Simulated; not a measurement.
# SnSe (GeS type): the structure under pressure, part 3 of 4

The task, for SnSe (GeS type): follow the structure under pressure.

DFT PBE, scalar-relativistic, plane waves, PAW. Earlier steps stand in the parts before.

## Step 4: Cell and atoms relaxed at 7 GPa

It takes the final geometry of step 3.

input.yaml reads:

```yaml
crystal:
  lattice:
    - [11.2722202759, 0.0, 0.0]
    - [0.0, 4.1336447714, 0.0]
    - [0.0, 0.0, 4.2446171254]
  atoms:
    - { symbol: Sn, position: [0.116861644, 0.25, 0.9313080229] }
    - { symbol: Sn, position: [0.883138356, 0.75, 0.0686919771] }
    - { symbol: Sn, position: [0.383138356, 0.75, 0.4313080229] }
    - { symbol: Sn, position: [0.616861644, 0.25, 0.5686919771] }
    - { symbol: Se, position: [0.8590972092, 0.25, 0.5184132722] }
    - { symbol: Se, position: [0.1409027908, 0.75, 0.4815867278] }
    - { symbol: Se, position: [0.6409027908, 0.75, 0.0184132722] }
    - { symbol: Se, position: [0.3590972092, 0.25, 0.9815867278] }
scf:
  occupations: { method: gaussian, width: 0.03 }
output:
  forces: true
  stress: true
  eigenvalues: true
hamiltonian:
  xc: pbe
basis:
  ecutwfc: 500
kpoints:
  mp_grid: { grid: [4, 12, 12] }
relax:
  f_tol: 0.002
  max_steps: 60
  cell: { stress_tol: 0.02, p_target: 7 }
```

Started as:

```sh
dft run input.yaml --threads 3 --pin off --max-ram 8192MiB --backend cpu --events-out ev --progress --plain --runs-dir out
```

The program printed:

```text
Warning: RAYON_NUM_THREADS=3 ignored (pool sized by the plan → 3); use --threads N
Engine: dft, x86_64-unknown-linux-gnu
Pseudopotentials: kind: paw
Pseudopotential: Sn, paw, valence charge 14, recommended cutoff 420 eV (normal), Sn.paw
Pseudopotential: Se, paw, valence charge 16, recommended cutoff 420 eV (normal), Se.paw
Functional definition: PBE
  parameter kappa = 0.804
  parameter beta = 0.06672455060314922
  exchange = pbe_x(kappa = kappa, mu = beta*pi^2/3)
  correlation = pbe_c(beta = beta)
Crystal: 8 atoms, lattice volume = 197.779 Å³
Basis set: ecut = 500 eV, 5049 PW (Γ), exchange–correlation on 180×64×64 points (8 copies of the dense FFT grid, shifted against one another)
Bands: 72, of which v1, the nominal top of the filled ones, is band 60 counted from 1 (59 counted from 0)
Symmetry: 8 space group operations
Space group: Pnma (ITA 62), of the structure as read, at distance tolerance 5.8e-5 Å
k-points: 147 of 576
Non-local potential: Sn, projectors of the file, l = 0: 2, l = 1: 2, l = 2: 2, l = 3: 2
Non-local potential: Se, projectors of the file, l = 0: 2, l = 1: 2, l = 2: 3, l = 3: 1
PAW form: soft (Blöchl's): semilocal exchange-correlation on the pseudo side does not see the compensation charge
PAW one-centre angular grid: Sn, 590 points (default); XC on 64 Gauss nodes
PAW one-centre angular grid: Se, 590 points (default); XC on 64 Gauss nodes
Initial density: superposition of atomic densities (neutral atoms: chi_scale 0, normalization atom), corrected by the library's trained network
Initial wavefunctions: pseudopotential atomic-orbital guess
Functional: x = pbe(κ = 0.804, μ = 0.2195149727645171), c = pbe(β = 0.06672455060314922)
SCF iter   1: F=—  HF=-45976.305613 eV  |F-HF|=—  |Δ(HF+E_count)|=         —  Δρ=1.50e-3  dr2=3.58e-3  ethr=1.77e-3  ⟨swp⟩=6.5  Hψ=40019  notcnv=0  defer=87
preconditioner: auto → Resta (q_TF=auto, 2.510 Å⁻¹)  ε∞=2.9  [insulator: Δε(μ)=0.288 eV  Ē_g=16.952 eV  σ=0.030 eV  W_gap=1.00  n_scr=56 (ndim 8)  ℏωp=23.6 eV  f_vac=0.001  D(μ)=0.00/eV (n_scr^D=0)  ε∞_Penn≈2.9]
SCF iter   2: F=—  HF=-45976.302447 eV  |F-HF|=—  |Δ(HF+E_count)|=   3.17e-3  Δρ=8.35e-4  dr2=1.24e-3  ethr=2.99e-6  ⟨swp⟩=2.0  Hψ=21364  notcnv=0  defer=589
SCF iter   3: F=—  HF=-45976.302864 eV  |F-HF|=—  |Δ(HF+E_count)|=   4.17e-4  Δρ=3.19e-4  dr2=1.16e-4  ethr=1.03e-6  ⟨swp⟩=2.0  Hψ=18526  notcnv=0  defer=589
SCF iter   4: F=—  HF=-45976.302779 eV  |F-HF|=—  |Δ(HF+E_count)|=   8.49e-5  Δρ=1.18e-4  dr2=1.63e-5  ethr=9.70e-8  ⟨swp⟩=2.0  Hψ=18526  notcnv=0  defer=589
SCF iter   5: F=—  HF=-45976.302807 eV  |F-HF|=—  |Δ(HF+E_count)|=   2.84e-5  Δρ=2.07e-5  dr2=8.14e-7  ethr=1.35e-8  ⟨swp⟩=2.0  Hψ=15586  notcnv=0  defer=589
SCF iter   6: F=-45976.302807 eV  HF=-45976.302807 eV  |F-HF|=7.31e-9  |Δ(HF+E_count)|=   1.35e-7  Δρ=6.77e-6  dr2=7.82e-8  ethr=8.33e-11  ⟨swp⟩=8.4  Hψ=53593  notcnv=0
SCF 1 converged in 6 iterations: F = -45976.302807 eV  dr2 = 7.82e-8
relax step   1: F+E_penalty+E_count = -45976.30280712 eV  Δ(F+E_penalty+E_count) = +0.000e0 eV  max|allowed force component| = 9.068e-4 eV/Å  Δτ_max = 0.0000 Å  P = +4.996 GPa  Ω = 197.779 Å³  (6 SCF iters, dr2 threshold 1.00e-7 eV, accepted)
Crystal: 8 atoms, lattice volume = 181.111 Å³
Basis set: ecut = 500 eV, 4631 PW (Γ), exchange–correlation on 180×64×64 points (8 copies of the dense FFT grid, shifted against one another)
Initial density: handed on by an earlier stage of this run
Initial wavefunctions: those handed on with the density
iter 1 solved again at ethr=5.99e-5 eV; its pass at ethr=3.10e-3 eV (dr2=7.19e-2 eV) is discarded
SCF iter   1: F=—  HF=-45975.482736 eV  |F-HF|=—  |Δ(HF+E_count)|=         —  Δρ=5.05e-3  dr2=7.22e-2  ethr=5.99e-5  ⟨swp⟩=3.0  Hψ=51146  notcnv=0
preconditioner: auto → Kerker (q_TF=auto, 2.547 Å⁻¹)  [metal: Δε(μ)=0.028 eV  Ē_g=17.286 eV  σ=0.030 eV  W_gap=0.49  n_scr=56 (ndim 8)  ℏωp=24.7 eV  f_vac=0.000  D(μ)=0.24/eV (n_scr^D=0)]
SCF iter   2: F=—  HF=-45975.470009 eV  |F-HF|=—  |Δ(HF+E_count)|=   1.27e-2  Δρ=2.80e-3  dr2=2.83e-2  ethr=5.99e-5  ⟨swp⟩=2.1  Hψ=12378  notcnv=0
preconditioner: auto → Resta (q_TF=auto, 2.547 Å⁻¹)  ε∞=3.0  [insulator: Δε(μ)=0.031 eV  Ē_g=17.279 eV  σ=0.030 eV  W_gap=0.54  n_scr=56 (ndim 8)  ℏωp=24.7 eV  f_vac=0.000  D(μ)=0.22/eV (n_scr^D=0)  ε∞_Penn≈3.0]
SCF iter   3: F=—  HF=-45975.462644 eV  |F-HF|=—  |Δ(HF+E_count)|=   7.36e-3  Δρ=4.79e-4  dr2=4.62e-4  ethr=2.36e-5  ⟨swp⟩=3.5  Hψ=21408  notcnv=0
SCF iter   4: F=—  HF=-45975.462629 eV  |F-HF|=—  |Δ(HF+E_count)|=   1.56e-5  Δρ=1.95e-4  dr2=8.40e-5  ethr=3.85e-7  ⟨swp⟩=2.0  Hψ=19404  notcnv=0
SCF iter   5: F=—  HF=-45975.462623 eV  |F-HF|=—  |Δ(HF+E_count)|=   5.34e-6  Δρ=5.54e-5  dr2=5.81e-6  ethr=7.00e-8  ⟨swp⟩=2.0  Hψ=19404  notcnv=0
SCF iter   6: F=-45975.462626 eV  HF=-45975.462625 eV  |F-HF|=4.36e-7  |Δ(HF+E_count)|=   1.95e-6  Δρ=1.86e-5  dr2=5.51e-7  ethr=6.67e-10  ⟨swp⟩=7.2  Hψ=48676  notcnv=0
SCF 2 converged in 6 iterations: F = -45975.462626 eV  dr2 = 5.51e-7
relax step   2: F+E_penalty+E_count = -45975.46262571 eV  Δ(F+E_penalty+E_count) = +8.402e-1 eV  max|allowed force component| = 1.825e-1 eV/Å  Δτ_max = 0.0765 Å  P = +11.169 GPa  Ω = 181.111 Å³  energy of the carried Pulay correction = +6.262e-4 eV  (6 SCF iters, dr2 threshold 8.00e-7 eV, rejected (line search))
Crystal: 8 atoms, lattice volume = 192.297 Å³
Basis set: ecut = 500 eV, 4889 PW (Γ), exchange–correlation on 180×64×64 points (8 copies of the dense FFT grid, shifted against one another)
iter 1 solved again at ethr=3.94e-5 eV; its pass at ethr=3.10e-3 eV (dr2=4.72e-2 eV) is discarded
SCF iter   1: F=—  HF=-45976.115874 eV  |F-HF|=—  |Δ(HF+E_count)|=         —  Δρ=4.35e-3  dr2=4.64e-2  ethr=3.94e-5  ⟨swp⟩=2.9  Hψ=52636  notcnv=0
preconditioner: auto → Resta (q_TF=auto, 2.522 Å⁻¹)  ε∞=3.0  [insulator: Δε(μ)=0.170 eV  Ē_g=17.058 eV  σ=0.030 eV  W_gap=1.00  n_scr=56 (ndim 8)  ℏωp=24.0 eV  f_vac=0.001  D(μ)=0.00/eV (n_scr^D=0)  ε∞_Penn≈3.0]
SCF iter   2: F=—  HF=-45976.104467 eV  |F-HF|=—  |Δ(HF+E_count)|=   1.14e-2  Δρ=1.93e-3  dr2=8.21e-3  ethr=3.86e-5  ⟨swp⟩=3.2  Hψ=18301  notcnv=0
SCF iter   3: F=—  HF=-45976.102667 eV  |F-HF|=—  |Δ(HF+E_count)|=   1.80e-3  Δρ=3.96e-4  dr2=4.13e-4  ethr=6.84e-6  ⟨swp⟩=3.0  Hψ=21087  notcnv=0
SCF iter   4: F=—  HF=-45976.102708 eV  |F-HF|=—  |Δ(HF+E_count)|=   4.13e-5  Δρ=1.12e-4  dr2=2.35e-5  ethr=3.44e-7  ⟨swp⟩=2.0  Hψ=12551  notcnv=0
SCF iter   5: F=—  HF=-45976.102713 eV  |F-HF|=—  |Δ(HF+E_count)|=   4.67e-6  Δρ=2.43e-5  dr2=1.26e-6  ethr=1.96e-8  ⟨swp⟩=2.2  Hψ=16562  notcnv=0
SCF iter   6: F=—  HF=-45976.102747 eV  |F-HF|=—  |Δ(HF+E_count)|=   3.42e-5  Δρ=9.06e-6  dr2=2.02e-7  ethr=1.05e-9  ⟨swp⟩=2.0  Hψ=19404  notcnv=0
SCF iter   7: F=—  HF=-45976.102747 eV  |F-HF|=—  |Δ(HF+E_count)|=   1.59e-8  Δρ=2.96e-6  dr2=1.82e-8  ethr=1.68e-10  ⟨swp⟩=2.0  Hψ=19404  notcnv=0
SCF iter   8: F=—  HF=-45976.102747 eV  |F-HF|=—  |Δ(HF+E_count)|=   1.05e-8  Δρ=8.56e-7  dr2=1.63e-9  ethr=1.52e-11  ⟨swp⟩=2.0  Hψ=19405  notcnv=0
SCF iter   9: F=—  HF=-45976.102747 eV  |F-HF|=—  |Δ(HF+E_count)|=   1.51e-9  Δρ=2.21e-7  dr2=9.13e-11  ethr=1.36e-12  ⟨swp⟩=2.0  Hψ=19404  notcnv=0
SCF iter  10: F=-45976.102747 eV  HF=-45976.102747 eV  |F-HF|=0.00e0  |Δ(HF+E_count)|=  9.46e-11  Δρ=3.78e-8  dr2=2.54e-12  ethr=1.00e-12  ⟨swp⟩=6.0  Hψ=42644  notcnv=0
the search or the solves at the SCF's close seem to have found levels that the self-consistency loop had missed (the run counts 3). By its estimate they hold under 1e-12 electrons; where the run keeps them, the occupations were computed again with them
SCF 3 converged in 10 iterations: F = -45976.102747 eV  dr2 = 2.54e-12
relax step   3: F+E_penalty+E_count = -45976.10274708 eV  Δ(F+E_penalty+E_count) = +2.001e-1 eV  max|allowed force component| = 2.215e-2 eV/Å  Δτ_max = 0.0161 Å  P = +6.794 GPa  Ω = 192.297 Å³  energy of the carried Pulay correction = +1.981e-4 eV  (10 SCF iters, accepted)
[... 13 lines left out ...]
relax step   4: F+E_penalty+E_count = -45976.06704990 eV  Δ(F+E_penalty+E_count) = +3.570e-2 eV  max|allowed force component| = 2.993e-2 eV/Å  Δτ_max = 0.0173 Å  P = +7.039 GPa  Ω = 191.456 Å³  energy of the carried Pulay correction = +2.297e-4 eV  (6 SCF iters, dr2 threshold 1.62e-7 eV, accepted)
[... 11 lines left out ...]
relax step   5: F+E_penalty+E_count = -45976.05305193 eV  Δ(F+E_penalty+E_count) = +1.400e-2 eV  max|allowed force component| = 1.878e-2 eV/Å  Δτ_max = 0.0670 Å  P = +7.022 GPa  Ω = 191.087 Å³  energy of the carried Pulay correction = +2.411e-4 eV  (6 SCF iters, dr2 threshold 5.60e-8 eV, accepted)
[... 11 lines left out ...]
relax step   6: F+E_penalty+E_count = -45976.05483103 eV  Δ(F+E_penalty+E_count) = -1.779e-3 eV  max|allowed force component| = 7.502e-3 eV/Å  Δτ_max = 0.0050 Å  P = +7.016 GPa  Ω = 191.121 Å³  energy of the carried Pulay correction = +2.402e-4 eV  (6 SCF iters, dr2 threshold 4.34e-8 eV, accepted)
[... 11 lines left out ...]
relax step   7: F+E_penalty+E_count = -45976.05657910 eV  Δ(F+E_penalty+E_count) = -1.748e-3 eV  max|allowed force component| = 1.796e-3 eV/Å  Δτ_max = 0.0024 Å  P = +6.997 GPa  Ω = 191.160 Å³  energy of the carried Pulay correction = +2.387e-4 eV  (6 SCF iters, dr2 threshold 3.83e-9 eV, accepted)
Basis set: ecut = 500 eV, 4857 PW (Γ), exchange–correlation on 180×60×64 points (8 copies of the dense FFT grid, shifted against one another)
Initial wavefunctions: pseudopotential atomic-orbital guess (no wavefunctions were taken with the density)
iter 1 solved again at ethr=1.53e-7 eV; its pass at ethr=3.10e-3 eV (dr2=1.84e-4 eV) is discarded
SCF iter   1: F=—  HF=-45976.056338 eV  |F-HF|=—  |Δ(HF+E_count)|=         —  Δρ=9.67e-6  dr2=1.62e-8  ethr=1.53e-7  ⟨swp⟩=3.1  Hψ=65742  notcnv=0
eigensolver tolerance schedule: the retry pair's looser diagonalisation over-reported the residual by 11300.00 of it (diagonalisation noise at 1.26 of the residual, at the tolerance the schedule requests for it); recorded, not acted on — ethr = c·dr2/N_el stays at c = 1.0e-1
SCF iter   2: F=—  HF=-45976.056365 eV  |F-HF|=—  |Δ(HF+E_count)|=   2.73e-5  Δρ=5.11e-6  dr2=4.66e-9  ethr=1.35e-11  ⟨swp⟩=3.4  Hψ=22872  notcnv=0
SCF iter   3: F=—  HF=-45976.056365 eV  |F-HF|=—  |Δ(HF+E_count)|=   5.68e-8  Δρ=9.60e-7  dr2=4.27e-10  ethr=3.88e-12  ⟨swp⟩=2.0  Hψ=16464  notcnv=0
SCF iter   4: F=—  HF=-45976.056365 eV  |F-HF|=—  |Δ(HF+E_count)|=   1.54e-9  Δρ=2.12e-7  dr2=2.19e-11  ethr=1.00e-12  ⟨swp⟩=3.0  Hψ=16620  notcnv=0
iter 5 did not close the SCF: its close was put off for the readings that it lacked (scf_convergence_deferred on its scf_iter line)
SCF iter   5: F=-45976.056365 eV  HF=-45976.056365 eV  |F-HF|=7.28e-12  |Δ(HF+E_count)|=  5.09e-11  Δρ=3.45e-8  dr2=1.13e-12  ethr=1.00e-12  ⟨swp⟩=1.0  Hψ=10584  notcnv=0
iter 6 did not close the SCF: its close was put off for the readings that it lacked (scf_convergence_deferred on its scf_iter line)
SCF iter   6: F=-45976.056365 eV  HF=-45976.056365 eV  |F-HF|=2.18e-11  |Δ(HF+E_count)|=  7.28e-12  Δρ=8.72e-9  dr2=1.08e-13  ethr=1.00e-12  ⟨swp⟩=1.0  Hψ=10584  notcnv=0
iter 7 did not close the SCF: its close was put off for the readings that it lacked (scf_convergence_deferred on its scf_iter line)
SCF iter   7: F=-45976.056365 eV  HF=-45976.056365 eV  |F-HF|=0.00e0  |Δ(HF+E_count)|=  1.46e-11  Δρ=1.85e-9  dr2=7.25e-15  ethr=1.00e-12  ⟨swp⟩=1.0  Hψ=10584  notcnv=0
iter 8 did not close the SCF: its close was put off for the readings that it lacked (scf_convergence_deferred on its scf_iter line)
SCF iter   8: F=-45976.056365 eV  HF=-45976.056365 eV  |F-HF|=1.46e-11  |Δ(HF+E_count)|=  1.46e-11  Δρ=4.93e-10  dr2=2.80e-16  ethr=1.00e-12  ⟨swp⟩=1.0  Hψ=10584  notcnv=0
SCF iter   9: F=-45976.056365 eV  HF=-45976.056365 eV  |F-HF|=0.00e0  |Δ(HF+E_count)|=    0.00e0  Δρ=8.78e-11  dr2=1.05e-17  ethr=1.00e-12  ⟨swp⟩=2.1  Hψ=24976  notcnv=0
SCF 8 converged in 9 iterations: F = -45976.056365 eV  dr2 = 1.05e-17
relax step   8: F+E_penalty+E_count = -45976.05636527 eV  Δ(F+E_penalty+E_count) = +2.138e-4 eV  max|allowed force component| = 1.816e-3 eV/Å  Δτ_max = 0.0000 Å  P = +6.997 GPa  Ω = 191.160 Å³  stress off target by 1.12e-2 GPa  SCF on the basis re-selected at this cell (its energy is not comparable with the rows above)  (9 SCF iters)
basis re-selected at this cell: Δ(F+E_penalty+E_count) = +2.138e-4 eV, ΔP = -0.001 GPa vs the last step (what re-selecting the basis moved, of the pressure what is left beyond the Pulay correction that the steps carried, after the strain that the cell walked since its last selection, with what the two solves' SCF thresholds leave and, on support functions, any second-order correction that the steps lacked; it is no measure of the basis error at this ecutwfc). The dense FFT grid was sized anew with the basis: this SCF ran on 90×30×32 points, the steps before it on 90×32×32, so part of this shift can come from that change (see relax.cell in the input reference). This SCF's stress stands 1.12e-2 GPa from its target on what of the cell is left free (relax.cell.stress_tol is 2.00e-2 GPa) and its largest allowed force component is 1.82e-3 eV/Å (relax.f_tol is 2.00e-3 eV/Å): within both
SCF converged after 9 iterations
Free energy (F): -45976.056365 eV
Harris-Foulkes:  -45976.056365 eV  (|F-HF|=0.00e0)
Internal energy: -45976.056357 eV  (E = F + TS)
E sigma→0 (E₀):  -45976.056361 eV
Entropy (-TS):   -0.000009 eV (-0.001 meV/atom)
Fermi energy:    10.926324 eV
--- Per-component energies (eV) ---
  E_band       = -1697.038454
  E_kinetic    = 1225.492531
  E_local      = -12315.371490  (includes V_loc(G=0)·N_el)
  E_nonlocal   = -2513.585447
  E_hartree    = 6610.194339
  E_xc         = -1954.740747
  E_vxc        = -785.857477  (∫ρ·V_xc dr)
  E_paw        = -24180.054613  (= ΣΔE_a)
  E_vpaw       = -528.104421  (= ΣTr[D̂ρ^β])
  E_aug_tail   = -0.000829  (compensation charges beyond the density's cutoff)
  E_ewald      = -12847.990101
  E_smearing   = -0.000009  (= −TS)
  E_closure    = 0.000000  (closes the sum)
  Σ components = -45976.056365   (vs F -45976.056365, Δ=0.00e0)
--- Forces (eV/Å), atoms counted from 1 ---
  atom   1  Sn    -0.00181553     0.00000000    -0.00032729
  atom   2  Sn     0.00181553    -0.00000000     0.00032729
  atom   3  Sn     0.00181553     0.00000000    -0.00032729
  atom   4  Sn    -0.00181553    -0.00000000     0.00032729
  atom   5  Se     0.00152211     0.00000000    -0.00007824
  atom   6  Se    -0.00152211    -0.00000000     0.00007824
  atom   7  Se    -0.00152211     0.00000000    -0.00007824
  atom   8  Se     0.00152211    -0.00000000     0.00007824
  max |Σ_I F_I| component: 4.34e-19 eV/Å
--- Stress (GPa, compression-positive) ---
        7.008554      -0.000000       0.000000
       -0.000000       6.992231      -0.000000
        0.000000      -0.000000       6.988834
  P = ⅓ Tr σ = 6.9965 GPa (69.965 kbar)
--- Band table (eV; the first three rows and the last of 147) ---
  k-point 0: bands = ["-36.8225", "-36.8224", "-36.8223", "-36.8222", "-36.8201", "-36.8200", "-36.8199", "-36.8198", "-36.8138", "-36.8136", "-36.8136", "-36.8134", "-36.8104", "-36.8101", "-36.8100", "-36.8097", "-36.8093", "-36.8092", "-36.8090", "-36.8089", "-10.7552", "-10.7482", "-10.7422", "-10.7385", "-10.7361", "-10.7298", "-10.7274", "-10.7225", "-10.7124", "-10.7118", "-10.7068", "-10.7066", "-10.6968", "-10.6913", "-10.6839", "-10.6770", "-10.6693", "-10.6568", "-10.6360", "-10.6230", "-3.6447", "-3.1524", "-2.5072", "-1.7639", "3.3429", "4.6858", "4.8642", "5.7256", "5.7265", "6.7752", "6.8312", "7.3276", "7.5111", "7.7698", "7.9584", "8.7508", "8.9091", "9.2273", "9.9156", "10.0264", "10.9839", "14.0088", "14.1674", "14.1861", "14.2815", "14.3769", "15.1869", "15.3145", "15.7542", "15.8204", "16.0727", "16.4866"]
  k-point 1: bands = ["-36.8225", "-36.8224", "-36.8223", "-36.8223", "-36.8200", "-36.8200", "-36.8199", "-36.8198", "-36.8138", "-36.8136", "-36.8136", "-36.8134", "-36.8104", "-36.8101", "-36.8100", "-36.8097", "-36.8093", "-36.8092", "-36.8090", "-36.8089", "-10.7546", "-10.7467", "-10.7421", "-10.7376", "-10.7360", "-10.7308", "-10.7272", "-10.7232", "-10.7123", "-10.7113", "-10.7074", "-10.7064", "-10.6963", "-10.6911", "-10.6842", "-10.6771", "-10.6692", "-10.6572", "-10.6358", "-10.6232", "-3.6052", "-3.1171", "-2.4880", "-1.7630", "3.1743", "4.6424", "4.7110", "5.3937", "5.6434", "6.8645", "6.8901", "7.5017", "7.5653", "8.0092", "8.1481", "8.6765", "8.9457", "9.4343", "9.8862", "10.0371", "10.9763", "13.7949", "13.9894", "14.1855", "14.2290", "14.4778", "15.0834", "15.1023", "15.7152", "15.7473", "15.7683", "16.1188"]
  k-point 2: bands = ["-36.8224", "-36.8224", "-36.8223", "-36.8223", "-36.8200", "-36.8200", "-36.8199", "-36.8198", "-36.8137", "-36.8136", "-36.8136", "-36.8134", "-36.8104", "-36.8101", "-36.8100", "-36.8097", "-36.8093", "-36.8092", "-36.8090", "-36.8089", "-10.7528", "-10.7428", "-10.7418", "-10.7362", "-10.7347", "-10.7332", "-10.7272", "-10.7251", "-10.7139", "-10.7096", "-10.7085", "-10.7053", "-10.6955", "-10.6902", "-10.6851", "-10.6770", "-10.6689", "-10.6585", "-10.6349", "-10.6238", "-3.4895", "-3.0137", "-2.4381", "-1.7664", "2.7745", "4.2437", "4.3531", "5.1594", "5.3374", "7.0640", "7.0972", "7.7249", "7.8901", "8.1545", "8.5665", "8.9834", "9.0451", "9.7328", "9.8294", "10.0340", "11.0687", "13.0588", "13.3147", "13.9948", "14.3854", "14.4539", "14.6084", "14.9664", "15.2864", "15.4045", "15.8024", "15.8880"]
  k-point 146: bands = ["-36.8224", "-36.8224", "-36.8224", "-36.8224", "-36.8197", "-36.8197", "-36.8197", "-36.8197", "-36.8135", "-36.8135", "-36.8135", "-36.8135", "-36.8101", "-36.8101", "-36.8101", "-36.8101", "-36.8090", "-36.8090", "-36.8090", "-36.8090", "-10.7600", "-10.7600", "-10.7600", "-10.7600", "-10.7287", "-10.7287", "-10.7287", "-10.7287", "-10.6973", "-10.6973", "-10.6973", "-10.6973", "-10.6773", "-10.6773", "-10.6773", "-10.6773", "-10.6522", "-10.6522", "-10.6522", "-10.6522", "-1.9595", "-1.9595", "-1.9595", "-1.9595", "3.8702", "3.8702", "3.8702", "3.8702", "5.4502", "5.4502", "5.4502", "5.4502", "6.2631", "6.2631", "6.2631", "6.2631", "8.9858", "8.9858", "8.9858", "8.9858", "13.0203", "13.0203", "13.0203", "13.0203", "16.1327", "16.1327", "16.1327", "16.1327", "17.4759", "17.4759", "17.4759", "17.4759"]
--- Relaxed structure (7 steps of the walk, 6 accepted, 1 SCFs on fresh bases) ---
  F+E_penalty+E_count = -45976.05636527 eV   max|allowed force component| = 1.816e-3 eV/Å   (the final SCF, on the basis selected at the relaxed cell)
  cell:  # Å, volume = 191.1596 Å³
    - [11.150399390457434, -4.471337838468995e-33, 1.4904459461563317e-33]
    - [-1.6396878187935003e-33, 4.107290645185391, -5.28162300681686e-18]
    - [5.612356956032834e-34, -5.423414130733032e-18, 4.173979214410485]
  atoms:
    - { symbol: Sn, position: [0.1166845529582904, 0.25, 0.9519640764511141] }
    - { symbol: Sn, position: [0.8833154470417095, 0.7500000000000001, 0.04803592354888563] }
    - { symbol: Sn, position: [0.3833154470417095, 0.7500000000000001, 0.45196407645111436] }
    - { symbol: Sn, position: [0.6166845529582904, 0.25, 0.5480359235488855] }
    - { symbol: Se, position: [0.8602290769430357, 0.25, 0.5134715924071807] }
    - { symbol: Se, position: [0.13977092305696398, 0.7500000000000001, 0.4865284075928193] }
    - { symbol: Se, position: [0.6397709230569639, 0.7500000000000001, 0.013471592407180695] }
    - { symbol: Se, position: [0.36022907694303596, 0.25, 0.9865284075928189] }
```

Wall time 4.3 min (3 threads of Intel Xeon 6975P-C (Granite Rapids), shared host); peak memory 2 GiB.

Step by step:

```csv
step,energy from step 1 (eV/cell),largest force component (eV/Å),pressure (GPa),volume (Å³)
1,0.0000,0.0009,5.00,197.78
2,0.8402,0.1825,11.17,181.11
3,0.2001,0.0222,6.79,192.30
4,0.2358,0.0299,7.04,191.46
5,0.2498,0.0188,7.02,191.09
6,0.2480,0.0075,7.02,191.12
7,0.2462,0.0018,7.00,191.16
8,0.2464,0.0018,7.00,191.16
```

Step 1 is the start. Step 8 repeats the geometry before it on a plane-wave basis chosen anew for that cell, so its energy need not be comparable with the rows above. Step 2 was tried and not accepted.

«Before» is this run's own start.

|  | before | after | change |
| --- | --- | --- | --- |
| a (Å) | 11.272 | 11.150 | -1.1 % |
| b (Å) | 4.134 | 4.107 | -0.6 % |
| c (Å) | 4.245 | 4.174 | -1.7 % |
| volume (Å³/atom) | 24.72 | 23.89 | -3.3 % |
| shortest distance (Å) | 2.739 | 2.719 | -0.7 % |
| space group (0.01 Å) | Pnma | Pnma | same |

The run keeps the 8 symmetry operations of the start, so it could not have lowered the symmetry.

(Part 3 of 4 ends here.)
